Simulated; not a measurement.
# W3Se6 sheet: levels of theory, part 3 of 3

Aim: for W3Se6 sheet, compare levels of theory; the runs are relaxing the atoms and single point.

DFT PBE+D3(BJ), scalar-relativistic, plane waves, PAW, and further levels as typed in the inputs. The steps go on from the part before.

**6. Single point: r2SCAN with spin-orbit coupling**

It takes the final geometry of step 2.

The input, input.yaml:

```yaml
crystal:
  lattice:
    - [3.282, 0.0, 0.0]
    - [-1.641, 2.8422953752, 0.0]
    - [0.0, 0.0, 56.4200000017]
  atoms:
    - { symbol: Se, position: [0.6666666667, 0.3333333333, 0.1607807464] }
    - { symbol: W, position: [0.3333333333, 0.6666666667, 0.1906485421] }
    - { symbol: Se, position: [0.6666666667, 0.3333333333, 0.2205067513] }
    - { symbol: Se, position: [0.3333333333, 0.6666666667, 0.2742155252] }
    - { symbol: W, position: [0.6666666667, 0.3333333333, 0.3040588444] }
    - { symbol: Se, position: [0.3333333333, 0.6666666667, 0.3339021635] }
    - { symbol: Se, position: [0.6666666667, 0.3333333333, 0.3876109374] }
    - { symbol: W, position: [0.3333333333, 0.6666666667, 0.4174691466] }
    - { symbol: Se, position: [0.6666666667, 0.3333333333, 0.4473369423] }
  periodic: [true, true, false]
scf:
  occupations: { method: gaussian, width: 0.01 }
  n_extra_bands: 8
output:
  eigenvalues: true
  eigenstates:
    kpoints: [[0.0, 0.0, 0.0], [0.333333, 0.333333, 0.0]]
    top_band: c4
    e_range: [-2.5, 2]
kpoints:
  mp_grid: { grid: [9, 9, 1] }
hamiltonian:
  xc: r2scan
  pseudopotentials: { kind: paw_fr }
magnetization:
  noncollinear: true
  spin_orbit: true
```

The run is started by

```
$ dft run input.yaml --threads 8 --pin off --max-ram 24576MiB --backend cpu --events-out ev --progress --plain --runs-dir out
```

What it wrote (excerpt; [...] marks lines left out):

```text
Warning: RAYON_NUM_THREADS=8 ignored (pool sized by the plan → 8); use --threads N
scf.n_extra_bands = 8 over 138 filled bands (N_el = 138.0): the run solves 146 bands
[...]
Pseudopotentials: kind: paw_fr
Pseudopotential: Se, paw_fr, valence charge 16, recommended cutoff 500 eV (meta_gga), Se.paw#standard-fr
Pseudopotential: W, paw_fr, valence charge 14, recommended cutoff 500 eV (meta_gga), W.paw#standard-fr
Functional definition: r2SCAN
[...]
  site 5: m = (+0.0000, +0.0000, +0.0000) μB, |m| = 0.0000 μB  (R = 1.05 Å)
  site 6: m = (+0.0000, +0.0000, +0.0000) μB, |m| = 0.0000 μB  (R = 1.05 Å)
  site 7: m = (+0.0000, +0.0000, +0.0000) μB, |m| = 0.0000 μB  (R = 1.05 Å)
  site 8: m = (+0.0000, +0.0000, +0.0000) μB, |m| = 0.0000 μB  (R = 1.05 Å)
Free energy (F): -63973.536091 eV
[...]
E sigma→0 (E₀):  -63973.536091 eV
Fermi energy:    -4.327446 eV
[...]
--- Band table (eV; the first three rows and the last of 12) ---
[...]
  the weakly bound empty levels are not read free of the cell's end (spinor_tau)
```

It took 2.7 min on 8 threads of AMD EPYC 7R43 (Zen 3), shared host; peak memory 13 GiB.

**7. Results**

The summary covers parts 1 to 3.

```
step                            level  energy (eV)  gap on the mesh (eV)     time
   2                       PBE+D3(BJ)   -63977.654                  1.19     33 s
   3                              PBE   -63973.813                  1.19     11 s
   4     PBE with spin-orbit coupling   -64048.599                  1.12  1.7 min
   5     LDA with spin-orbit coupling   -62766.152                  1.07  2.1 min
   6  r2SCAN with spin-orbit coupling   -63973.536                  1.24  2.7 min
```

Totals of different systems or levels have different zeros; only balanced differences at one level mean anything.

What this shows: The gap on the mesh runs from 1.07 eV with LDA with spin-orbit coupling to 1.24 eV with r2SCAN with spin-orbit coupling.

These are semilocal Kohn-Sham gaps, which aren't the measured quantity. Such gaps usually fall short of the measured ones.
